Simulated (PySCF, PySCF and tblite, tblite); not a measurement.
# C5H4O3S: a path driven as rotation about a bond, and NMR exchange

Aim: the barrier and rate of rotation about a bond in C5H4O3S (`O=C(O)c1coc(S)c1`), and what it does to NMR lines.

Computed with tblite 0.8.0 (tight binding) and PySCF 2.14.0 (DFT, with response routines of our own); each step states its level. Atoms count from 0 throughout.

## 1. The molecule as given

13 atoms, charge 0, multiplicity 1; geometry from: force field or distance geometry start.

Bonds of the start (Å): C1–C3 1.45, C1–O2 1.34, C3–C4 1.38, C3–C8 1.42, C4–H10 1.08, C4–O5 1.35, C6–C8 1.37, C6–S7 1.74, C8–H12 1.09, O0–C1 1.22, O2–H9 0.99, O5–C6 1.37, S7–H11 1.34.

## 2. GFN2-xTB relaxation, start minimum

The job: settings as JSON, then the geometry in Å.

```
{"job": {"xc": "GFN2-xTB", "basis": "xTB", "kind": "relax"}, "charge": 0, "multiplicity": 1}
O     -2.565900    -1.361200    -0.116300
C     -1.951800    -0.341600     0.147600
O     -2.587800     0.799900     0.443800
C     -0.512200    -0.230200     0.205000
C      0.367100    -1.271300    -0.027200
O      1.647700    -0.853400     0.095300
C      1.619400     0.471000     0.433400
S      3.076700     1.389100     0.705900
C      0.312500     0.884000     0.520400
H     -3.544700     0.553700     0.362300
H      0.235100    -2.311100    -0.306500
H      3.931300     0.385100     0.463900
H     -0.031700     1.886500     0.779500
```

Launch:

```console
$ OMP_NUM_THREADS=1 python ens_run.py task.json out
```

The driver reads the study from task.json and runs its stages one after another.

Log:

```text
step      E/eV     max force
  0    -766.83432    1.360
  1    -766.88818    1.095
  2    -766.90132    0.567
  3    -766.91049    0.281
  4    -766.91909    0.259
  5    -766.92283    0.277
  6    -766.92720    0.186
  7    -766.93074    0.142
  8    -766.93343    0.118
  9    -766.93486    0.095
 10    -766.93563    0.069
 11    -766.93637    0.075
 12    -766.93746    0.102
 13    -766.93871    0.111
 14    -766.93961    0.075
 15    -766.94005    0.060
 16    -766.94034    0.052
 17    -766.94063    0.054
 18    -766.94086    0.033
 19    -766.94097    0.025
 20    -766.94102    0.019
 21    -766.94104    0.013
 22    -766.94106    0.009
 23    -766.94107    0.008
 24    -766.94108    0.007
 25    -766.94109    0.006
 26    -766.94109    0.006
 27    -766.94110    0.005
 28    -766.94110    0.004
 29    -766.94110    0.004
 30    -766.94110    0.004
 31    -766.94111    0.005
 32    -766.94111    0.005
 33    -766.94111    0.006
 34    -766.94111    0.005
 35    -766.94112    0.006
 36    -766.94112    0.006
 37    -766.94112    0.006
 38    -766.94113    0.003
 39    -766.94113    0.002
```

The energy fell by 0.107 eV, and the atoms moved 0.06 Å (root mean square).

## 3. Relaxed scan, rotation

The job: settings as JSON, then the geometry in Å.

```
{"job": {"xc": "GFN2-xTB", "basis": "xTB", "coordinate": [["t", [0, 1, 2, 9], 0.5], ["t", [3, 1, 2, 9], 0.5]], "kind": "drive"}, "charge": 0, "multiplicity": 1}
O     -2.538844    -1.388115    -0.125871
C     -1.944307    -0.376402     0.148739
O     -2.567879     0.774251     0.435785
C     -0.485984    -0.255426     0.208867
C      0.412944    -1.260468    -0.033406
O      1.666128    -0.810567     0.108040
C      1.583639     0.496094     0.444697
S      3.076314     1.369105     0.700391
C      0.285697     0.901073     0.523774
H     -3.528564     0.650429     0.385501
H      0.271420    -2.287620    -0.301592
H      3.846054     0.313777     0.443261
H     -0.081007     1.874356     0.768863
```

Log:

```text
point  coordinate     E/eV
  0    -75.600     -766.90759
  1    -61.000     -766.81780
  2    -46.200     -766.68909
  3    -31.100     -766.55156
  4    -15.700     -766.43918
  5     -0.200     -766.38207
  6     15.400     -766.39417
  7     30.700     -766.45551
  8     45.800     -766.53862
  9     60.600     -766.61687
 10     75.300     -766.66834
 11     90.000     -766.68423
```

The highest point is number 5, 12.1 kcal/mol above the first.

## 4. Nudged elastic band, leg 1

Changed since step 3:

```diff
@@ -1,2 +1,2 @@
-{"job": {"xc": "GFN2-xTB", "basis": "xTB", "coordinate": [["t", [0, 1, 2, 9], 0.5], ["t", [3, 1, 2, 9], 0.5]], "kind": "drive"}, "charge": 0, "multiplicity": 1}
+{"job": {"xc": "GFN2-xTB", "basis": "xTB", "kind": "neb"}, "charge": 0, "multiplicity": 1}
 O     -2.538844    -1.388115    -0.125871
```

Log:

```text
image   E - E0 / eV
  0       0.0000
  1       0.0901
  2       0.4089
  3       0.5628
  4       0.3988
  5       0.2616
  6       0.2530
```

The highest point is number 3, 13.0 kcal/mol above the first.

## 5. Saddle search, leg 1

The job: settings as JSON, then the geometry in Å.

```
{"job": {"xc": "GFN2-xTB", "basis": "xTB", "kind": "saddle"}, "charge": 0, "multiplicity": 1}
O     -2.492780    -1.503276    -0.569091
C     -1.980870    -0.453432    -0.301561
O     -2.717955     0.697719    -0.193990
C     -0.532099    -0.281538    -0.137406
C      0.394228    -1.279329    -0.308506
O      1.631911    -0.811584    -0.116566
C      1.518376     0.502046     0.181300
S      2.989364     1.394170     0.491259
C      0.212596     0.892330     0.186522
H     -2.913855     0.926524     0.718451
H      0.274640    -2.312444    -0.564057
H      3.780557     0.353957     0.237230
H     -0.164112     1.874855     0.376414
```

Log:

```text
step      E/eV     max force
  0    -766.37828   0.0652
  1    -766.37997   0.0746
  2    -766.38011   0.0134
  3    -766.38012   0.0035
lowest wavenumbers (cm-1): -587.9 57.9 116.6 123.7 190.9 262.5
```

Point group C1; 1 imaginary mode, 588i cm⁻¹, carried by H9. Steps downhill from it reached both ends.

## 6. Shieldings, start: revPBE/pcSseg-1

The job: settings as JSON, then the geometry in Å.

```
{"job": {"kind": "nmr", "xc": "revPBE", "basis": "pcSseg-1", "pop": false}, "charge": 0, "multiplicity": 1}
O     -2.538844    -1.388115    -0.125871
C     -1.944307    -0.376402     0.148739
O     -2.567879     0.774251     0.435785
C     -0.485984    -0.255426     0.208867
C      0.412944    -1.260468    -0.033406
O      1.666128    -0.810567     0.108040
C      1.583639     0.496094     0.444697
S      3.076314     1.369105     0.700391
C      0.285697     0.901073     0.523774
H     -3.528564     0.650429     0.385501
H      0.271420    -2.287620    -0.301592
H      3.846054     0.313777     0.443261
H     -0.081007     1.874356     0.768863
```

Log:

```text
coarse grid: 12792 points
cycle   1  E = -816.2255484302  dE =  1.792e+00  |g| = 1.079e+00  |ddm| = 3.844e+00
cycle   2  E = -815.2927210479  dE =  9.328e-01  |g| = 2.340e+00  |ddm| = 3.556e+00
cycle   3  E = -816.3558530260  dE = -1.063e+00  |g| = 6.556e-01  |ddm| = 3.026e+00
cycle   4  E = -816.4380882713  dE = -8.224e-02  |g| = 1.490e-01  |ddm| = 5.810e-01
cycle   5  E = -816.4410138557  dE = -2.926e-03  |g| = 7.287e-02  |ddm| = 1.706e-01
cycle   6  E = -816.4420693895  dE = -1.056e-03  |g| = 3.656e-02  |ddm| = 1.053e-01
cycle   7  E = -816.4423677668  dE = -2.984e-04  |g| = 1.141e-02  |ddm| = 4.322e-02
cycle   8  E = -816.4423969067  dE = -2.914e-05  |g| = 3.036e-03  |ddm| = 1.320e-02
cycle   9  E = -816.4423991305  dE = -2.224e-06  |g| = 6.386e-04  |ddm| = 3.825e-03
final grid: 122904 points
cycle  10  E = -816.5547070421  dE =  1.892e-05  |g| = 2.580e-02  |ddm| = 4.996e-02
cycle  11  E = -816.5541297808  dE =  5.773e-04  |g| = 6.077e-02  |ddm| = 6.729e-02
cycle  12  E = -816.5548072201  dE = -6.774e-04  |g| = 9.966e-03  |ddm| = 5.301e-02
cycle  13  E = -816.5548278125  dE = -2.059e-05  |g| = 1.024e-03  |ddm| = 8.118e-03
cycle  14  E = -816.5548279842  dE = -1.717e-07  |g| = 5.022e-04  |ddm| = 1.226e-03
cycle  15  E = -816.5548280327  dE = -4.857e-08  |g| = 2.031e-04  |ddm| = 6.103e-04
cycle  16  E = -816.5548280417  dE = -8.959e-09  |g| = 5.107e-05  |ddm| = 2.353e-04
cycle  17  E = -816.5548280423  dE = -6.314e-10  |g| = 1.986e-05  |ddm| = 7.366e-05
converged SCF energy = -816.5548280423

GIAO shielding tensors (ppm)
atom      isotropic    diamagn.    paramagn.     s11        s22        s33       span
  0 O      -71.264     403.128    -474.392   -259.360   -209.927    255.496    514.856
  1 C       22.195     245.330    -223.135    -73.530     66.768     73.347    146.877
  2 O      120.023     390.274    -270.251    -12.604    132.957    239.715    252.319
  3 C       58.447     257.684    -199.237     -4.951     51.921    128.372    133.323
  4 C       34.885     251.020    -216.136    -32.203     34.946    101.911    134.115
  5 O       21.542     398.966    -377.425    -72.285    -55.086    191.996    264.281
  6 C       37.468     262.228    -224.760    -23.353     54.473     81.285    104.639
  7 S      525.906    1053.687    -527.781    296.099    486.419    795.201    499.102
  8 C       74.539     247.116    -172.577     -2.819     75.057    151.380    154.200
  9 H       25.860      29.288      -3.428     20.708     23.417     33.456     12.748
 10 H       23.866      32.016      -8.151     21.192     24.516     25.889      4.697
 11 H       27.828      27.949      -0.121     21.074     27.052     35.358     14.285
 12 H       25.266      33.071      -7.805     22.103     24.785     28.909      6.806
```

Wall time 28 s (1 thread of Arm Neoverse V2, shared host); peak memory 0.71 GiB.

In short: HOMO -5.32 eV, LUMO -1.84 eV; dipole 1.33 D.

## 7. Shieldings, saddle of leg 1: revPBE/pcSseg-1

The job: settings as JSON, then the geometry in Å.

```
{"job": {"kind": "nmr", "xc": "revPBE", "basis": "pcSseg-1", "pop": false}, "charge": 0, "multiplicity": 1}
O     -2.525250    -1.476930    -0.582938
C     -1.981600    -0.445509    -0.307510
O     -2.681458     0.725764    -0.158182
C     -0.530034    -0.297057    -0.160492
C      0.401072    -1.292780    -0.314447
O      1.635037    -0.815867    -0.115264
C      1.512722     0.500340     0.168074
S      2.971525     1.408976     0.484940
C      0.205625     0.883424     0.158593
H     -2.893829     0.909593     0.760586
H      0.292649    -2.330358    -0.557158
H      3.775277     0.366232     0.288177
H     -0.181734     1.864173     0.335622
```

Log:

```text
coarse grid: 12792 points
cycle   1  E = -816.1899803649  dE =  1.795e+00  |g| = 1.112e+00  |ddm| = 3.828e+00
cycle   2  E = -815.0854774476  dE =  1.105e+00  |g| = 2.500e+00  |ddm| = 4.057e+00
cycle   3  E = -816.3476336782  dE = -1.262e+00  |g| = 5.951e-01  |ddm| = 3.518e+00
cycle   4  E = -816.4162837751  dE = -6.865e-02  |g| = 1.670e-01  |ddm| = 6.332e-01
cycle   5  E = -816.4204571841  dE = -4.173e-03  |g| = 6.131e-02  |ddm| = 1.850e-01
cycle   6  E = -816.4213057283  dE = -8.485e-04  |g| = 2.213e-02  |ddm| = 8.595e-02
cycle   7  E = -816.4213908747  dE = -8.515e-05  |g| = 1.169e-02  |ddm| = 2.899e-02
cycle   8  E = -816.4214227999  dE = -3.193e-05  |g| = 3.537e-03  |ddm| = 1.311e-02
cycle   9  E = -816.4214253370  dE = -2.537e-06  |g| = 9.918e-04  |ddm| = 3.506e-03
final grid: 122904 points
cycle  10  E = -816.5345569135  dE =  2.926e-05  |g| = 2.712e-02  |ddm| = 5.276e-02
cycle  11  E = -816.5338348371  dE =  7.221e-04  |g| = 6.681e-02  |ddm| = 7.518e-02
cycle  12  E = -816.5346707647  dE = -8.359e-04  |g| = 1.027e-02  |ddm| = 5.812e-02
cycle  13  E = -816.5346916911  dE = -2.093e-05  |g| = 1.070e-03  |ddm| = 8.784e-03
cycle  14  E = -816.5346919032  dE = -2.121e-07  |g| = 4.805e-04  |ddm| = 1.335e-03
cycle  15  E = -816.5346919471  dE = -4.395e-08  |g| = 1.913e-04  |ddm| = 5.515e-04
cycle  16  E = -816.5346919552  dE = -8.036e-09  |g| = 4.779e-05  |ddm| = 2.239e-04
cycle  17  E = -816.5346919557  dE = -5.200e-10  |g| = 2.243e-05  |ddm| = 7.277e-05
converged SCF energy = -816.5346919557

GIAO shielding tensors (ppm)
atom      isotropic    diamagn.    paramagn.     s11        s22        s33       span
  0 O     -163.805     402.867    -566.672   -447.042   -310.289    265.917    712.959
  1 C       17.627     243.666    -226.038    -81.779     63.301     71.360    153.138
  2 O      172.516     392.387    -219.871     85.454    185.479    246.616    161.162
  3 C       55.013     260.684    -205.671     -5.525     49.192    121.373    126.899
  4 C       34.028     251.495    -217.468    -32.859     32.221    102.721    135.581
  5 O       18.398     399.083    -380.685    -75.133    -58.398    188.725    263.858
  6 C       37.074     262.504    -225.429    -24.405     53.927     81.701    106.107
  7 S      525.428    1054.031    -528.603    295.067    486.800    794.418    499.350
  8 C       74.166     248.542    -174.376     -3.209     75.870    149.838    153.047
  9 H       28.320      31.668      -3.348     23.123     24.695     37.142     14.019
 10 H       23.842      32.096      -8.255     21.211     24.530     25.784      4.573
 11 H       27.814      28.162      -0.347     21.085     27.004     35.354     14.268
 12 H       25.377      33.714      -8.337     22.524     24.570     29.037      6.512
```

Run time: 28 s. Hardware: 1 thread of Arm Neoverse V2, shared host; peak memory 0.71 GiB.

In short: HOMO -5.43 eV, LUMO -2.23 eV; dipole 3.19 D.

## 8. Shieldings, end: revPBE/pcSseg-1

The job: settings as JSON, then the geometry in Å.

```
{"job": {"kind": "nmr", "xc": "revPBE", "basis": "pcSseg-1", "pop": false}, "charge": 0, "multiplicity": 1}
O     -2.508941    -1.585355    -0.307262
C     -2.033968    -0.537972     0.034425
O     -2.812625     0.517384     0.326461
C     -0.579092    -0.321748     0.161320
C      0.371059    -1.275566    -0.091747
O      1.600779    -0.784763     0.109085
C      1.456436     0.498730     0.496108
S      2.897413     1.426045     0.838507
C      0.139625     0.849808     0.549715
H     -2.299823     1.293697     0.586258
H      0.275611    -2.294190    -0.407811
H      3.723599     0.419206     0.566051
H     -0.232414     1.814371     0.830113
```

Log:

```text
coarse grid: 12792 points
cycle   1  E = -816.2056472429  dE =  1.810e+00  |g| = 1.097e+00  |ddm| = 3.817e+00
cycle   2  E = -813.4886116002  dE =  2.717e+00  |g| = 3.147e+00  |ddm| = 6.967e+00
cycle   3  E = -816.2242117100  dE = -2.736e+00  |g| = 9.262e-01  |ddm| = 6.805e+00
cycle   4  E = -816.4201130059  dE = -1.959e-01  |g| = 2.379e-01  |ddm| = 1.039e+00
cycle   5  E = -816.4242272476  dE = -4.114e-03  |g| = 1.855e-01  |ddm| = 4.160e-01
cycle   6  E = -816.4312182906  dE = -6.991e-03  |g| = 5.256e-02  |ddm| = 2.089e-01
cycle   7  E = -816.4316798034  dE = -4.615e-04  |g| = 3.393e-02  |ddm| = 8.258e-02
cycle   8  E = -816.4319388495  dE = -2.590e-04  |g| = 5.907e-03  |ddm| = 3.379e-02
cycle   9  E = -816.4319467885  dE = -7.939e-06  |g| = 2.328e-03  |ddm| = 8.329e-03
final grid: 122904 points
cycle  10  E = -816.5447956479  dE =  4.455e-05  |g| = 2.845e-02  |ddm| = 5.048e-02
cycle  11  E = -816.5439678481  dE =  8.278e-04  |g| = 7.139e-02  |ddm| = 7.993e-02
cycle  12  E = -816.5449219652  dE = -9.541e-04  |g| = 1.004e-02  |ddm| = 6.287e-02
cycle  13  E = -816.5449432459  dE = -2.128e-05  |g| = 1.204e-03  |ddm| = 9.018e-03
cycle  14  E = -816.5449435008  dE = -2.549e-07  |g| = 5.588e-04  |ddm| = 1.557e-03
cycle  15  E = -816.5449435621  dE = -6.125e-08  |g| = 2.244e-04  |ddm| = 6.732e-04
cycle  16  E = -816.5449435739  dE = -1.180e-08  |g| = 4.997e-05  |ddm| = 2.529e-04
cycle  17  E = -816.5449435744  dE = -4.950e-10  |g| = 2.423e-05  |ddm| = 7.503e-05
converged SCF energy = -816.5449435744

GIAO shielding tensors (ppm)
atom      isotropic    diamagn.    paramagn.     s11        s22        s33       span
  0 O      -78.243     402.815    -481.058   -336.191   -188.354    289.815    626.006
  1 C       25.359     244.380    -219.021    -67.450     71.241     72.285    139.735
  2 O      128.405     390.476    -262.071    -30.637    194.086    221.767    252.404
  3 C       57.233     263.923    -206.690     -4.067     52.936    122.831    126.897
  4 C       34.507     251.923    -217.416    -30.957     33.217    101.262    132.218
  5 O       19.689     399.554    -379.865    -74.475    -58.536    192.077    266.552
  6 C       36.419     261.479    -225.060    -23.976     51.554     81.680    105.655
  7 S      523.569    1054.137    -530.568    289.616    486.301    794.790    505.174
  8 C       79.152     253.334    -174.182      2.959     84.762    149.736    146.777
  9 H       25.036      34.196      -9.160     18.371     26.954     29.781     11.410
 10 H       23.926      32.479      -8.553     21.107     24.671     25.999      4.892
 11 H       27.781      28.238      -0.457     21.056     26.931     35.356     14.301
 12 H       25.938      34.628      -8.690     23.189     25.218     29.408      6.220
```

Wall time 28 s (1 thread of Arm Neoverse V2, shared host); peak memory 0.69 GiB.

In short: HOMO -5.55 eV, LUMO -1.92 eV; dipole 4.23 D.

## 9. The path in numbers

The job: settings as JSON, then the geometry in Å.

```
{"job": {"smiles": "O=C(O)c1coc(S)c1", "charge": 0, "mult": 1, "motion": "rotation", "what": "ester", "atoms": [1, 2], "drives": [{"terms": [["t", [0, 1, 2, 9], 0.5], ["t", [3, 1, 2, 9], 0.5]], "by": 180, "n": 12}], "study": "path", "level": {"kind": "nmr", "xc": "revPBE", "basis": "pcSseg-1"}, "fields": [80, 700, 800], "first": 5, "seed": 449, "kind": "path"}, "charge": 0, "multiplicity": 1}
O     -2.538844    -1.388115    -0.125871
C     -1.944307    -0.376402     0.148739
O     -2.567879     0.774251     0.435785
C     -0.485984    -0.255426     0.208867
C      0.412944    -1.260468    -0.033406
O      1.666128    -0.810567     0.108040
C      1.583639     0.496094     0.444697
S      3.076314     1.369105     0.700391
C      0.285697     0.901073     0.523774
H     -3.528564     0.650429     0.385501
H      0.271420    -2.287620    -0.301592
H      3.846054     0.313777     0.443261
H     -0.081007     1.874356     0.768863
```

Log:

```text
stationary points (kcal/mol above the start)
  n  kind          group   xTB      DFT    lowest mode
  0  minimum      Cs       0.00     0.00      55.8
  1  saddle       C1      12.94    12.48    -587.9
  2  minimum      Cs       5.83     5.78      40.2

GFN2-xTB energies: T/K, barrier G, reaction G (kcal/mol), k forward, k back (1/s)
 150.00    11.86     5.63   3.25e-05   5.15e+03
 200.00    11.87     5.62      0.895   1.25e+06
 250.00    11.88     5.61        430   3.46e+07
 298.15    11.90     5.60   2.37e+04   3.02e+08
 350.00    11.92     5.58   5.26e+05   1.61e+09
 400.00    11.95     5.57   4.93e+06   5.42e+09
 500.00    12.03     5.53   1.15e+08   2.99e+10

revPBE/pcSseg-1 + D3(BJ) energies: T/K, barrier G, reaction G (kcal/mol), k forward, k back (1/s)
 150.00    11.40     5.57   0.000153   2.01e+04
 200.00    11.41     5.57       2.86   3.46e+06
 250.00    11.42     5.56   1.09e+03   7.84e+07
 298.15    11.43     5.54   5.16e+04   5.99e+08
 350.00    11.46     5.53   1.02e+06   2.89e+09
 400.00    11.49     5.51   8.81e+06   9.03e+09
 500.00    11.57     5.47   1.83e+08    4.5e+10
```

Barriers by level (kcal/mol; entropies in cal/(mol K)). Zero-point and thermal terms come from xTB in every row. ΔG‡ leaves symmetry out; the rate counts equivalent paths (a factor of 2); effective ΔG‡, where given, is the barrier that would give that rate by Eyring's equation alone:

```
                   level    ΔE‡  with zero-point    ΔH‡   ΔS‡  ΔG‡ (298 K)  ΔE of reaction  k at 298 K (1/s)  effective ΔG‡
                GFN2-xTB  12.94            11.86  11.77  -0.4        11.90            5.84           2.4e+04          11.48
revPBE/pcSseg-1 + D3(BJ)  12.48            11.40  11.31  -0.4        11.43            5.78           5.2e+04          11.02
```

Sites that the driver pairs across this motion, and where their lines would merge (no couplings; faster rotations or exchange between molecules can average them sooner):

```
 nucleus        sites: shielding (ppm)  proton frequency (MHz)  spread (Hz)  coalescence (K)  lines at 298 K
$^{13}$C      C8: 74.5; C8 (end): 79.2                     800          928        not given               –
$^{17}$O    O2: 120.0; O2 (end): 128.4                     800          910        not given               –
$^{17}$O    O0: -71.3; O0 (end): -78.2                     800          757        not given               –
 $^{1}$H    H9: 25.86; H9 (end): 25.04                     800          660        not given               –
$^{13}$C      C1: 22.2; C1 (end): 25.4                     800          636        not given               –
 $^{1}$H  H12: 25.27; H12 (end): 25.94                     800          538        not given               –
$^{13}$C      C3: 58.4; C3 (end): 57.2                     800          244        not given               –
$^{13}$C      C6: 37.5; C6 (end): 36.4                     800          211        not given               –
```

A dash: the driver gave no coalescence for this row (it judged the minor form too scarce).

Rows that set an atom against itself at the end compare its shielding in the two forms.

Lines of quadrupolar nuclei are broad, so their coalescence could hardly be seen.

## 10. What came out

| quantity | value |
| --- | --- |
| barrier (revPBE/pcSseg-1 + D3(BJ)) | ΔE‡ 12.5, ΔG‡(298 K) 11.4 kcal/mol |
| barrier (GFN2-xTB) | ΔE‡ 12.9 kcal/mol |
| rate at 298 K | 5.2e+04 s⁻¹ |
| end of the path | 5.8 kcal/mol from the start |

What this shows: The barrier is 12.5 kcal/mol at the DFT level (xTB: 12.9); with thermal terms and the count of paths the DFT value gives a rate of 5.2e+04 s⁻¹ at 298 K. An error of 1.4 kcal/mol changes that rate tenfold.
